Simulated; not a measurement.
# HfTi: what a guessed cell relaxes into

Where does this trial cell of HfTi go when cell and atoms are let free?

Method: DFT PBE, scalar-relativistic, plane waves, PAW.

## (1) The structure to begin with

The structure is hexagonal, space group P6mm (No. 183). The conventional cell has a = 2.653 Å, b = 2.653 Å, c = 5.996 Å, α = 90.00°, β = 90.00°, γ = 120.00°. Hf (site symmetry 6mm) is surrounded by 1 Ti at 2.02 Å. Around Ti (site symmetry 6mm) lie 1 Hf at 2.02 Å.

As a file:

```
CELL_PARAMETERS angstrom
2.65331 0.00000 0.00000
-1.32665 2.29783 0.00000
0.00000 0.00000 5.99564
ATOMIC_POSITIONS crystal
Hf 0.00000 0.00000 0.84464
Ti 0.00000 0.00000 0.18120
```

A structure generator made this guess: random cell by space group and Wyckoff sites (P6mm, No. 183). Its size is a rough estimate.

## (2) Probe: one point on a coarse mesh

input.yaml

```yaml
crystal:
  lattice:
    - [2.65330869, 0.0, 0.0]
    - [-1.32665434, 2.29783273, 0.0]
    - [0.0, 0.0, 5.99564446]
  atoms:
    - { symbol: Hf, position: [0.0, 0.0, 0.84463917] }
    - { symbol: Ti, position: [0.0, 0.0, 0.18119714] }
basis:
  ecutwfc: 420
kpoints:
  mp_grid: { grid: [6, 6, 4] }
hamiltonian:
  xc: pbe
scf:
  occupations: { method: gaussian, width: 0.1 }
  lower_state_search: "off"
output:
  forces: true
  stress: true
  eigenvalues: true
```

Run with:

```
$ dft run input.yaml --threads 1 --pin off --max-ram 2560MiB --backend cpu --events-out ev --progress --plain --runs-dir out
```

What it wrote, cut to the lines that bear on the results:

```text
Warning: RAYON_NUM_THREADS=1 ignored (pool sized by the plan → 1); use --threads N
[...]
Pseudopotentials: kind: paw
Pseudopotential: Hf, paw, valence charge 26, recommended cutoff 420 eV (normal), Hf.paw
Pseudopotential: Ti, paw, valence charge 12, recommended cutoff 420 eV (normal), Ti.paw
Functional definition: PBE
[...]
Crystal: 2 atoms, lattice volume = 36.555 Å³
Basis set: ecut = 420 eV, 735 PW (Γ), exchange–correlation on 36×36×90 points (8 copies of the dense FFT grid, shifted against one another)
Bands: 23, of which v1, the nominal top of the filled ones, is band 19 counted from 1 (18 counted from 0)
Symmetry: 12 space group operations
Space group: P6mm (ITA 183), of the structure as read, at distance tolerance 3.3e-5 Å
[...]
SCF iter  10: F=-18215.322511 eV  HF=-18215.322511 eV  |F-HF|=4.95e-10  |Δ(HF+E_count)|=   1.97e-8  Δρ=8.09e-6  dr2=1.58e-8  ethr=2.63e-10  ⟨swp⟩=5.0  Hψ=2539  notcnv=0
[...]
SCF converged after 10 iterations
Free energy (F): -18215.322511 eV
[...]
E sigma→0 (E₀):  -18215.310007 eV
Entropy (-TS):   -0.025008 eV (-12.504 meV/atom)
Fermi energy:    18.241699 eV
[...]
--- Forces (eV/Å), atoms counted from 1 ---
  atom   1  Hf    -0.00000000    -0.00000000    -9.79609112
  atom   2  Ti     0.00000000     0.00000000     9.79605576
[...]
--- Stress (GPa, compression-positive) ---
       44.053657       0.000000       0.000000
        0.000000      44.053657       0.000000
        0.000000       0.000000      73.082430
  P = ⅓ Tr σ = 53.7299 GPa (537.299 kbar)
--- Band table (eV; the first three rows and the last of 21) ---
[... band rows left out ...]
[...]
```

It took 2.1 s on 1 thread of Arm Neoverse V2, shared host; peak memory 0.31 GiB.

The probe gives pressure 53.7 GPa, largest force 9.80 eV/Å, gap on this mesh none (metal). A cheap, loose relaxation comes first.

[end of part 1 of 3]
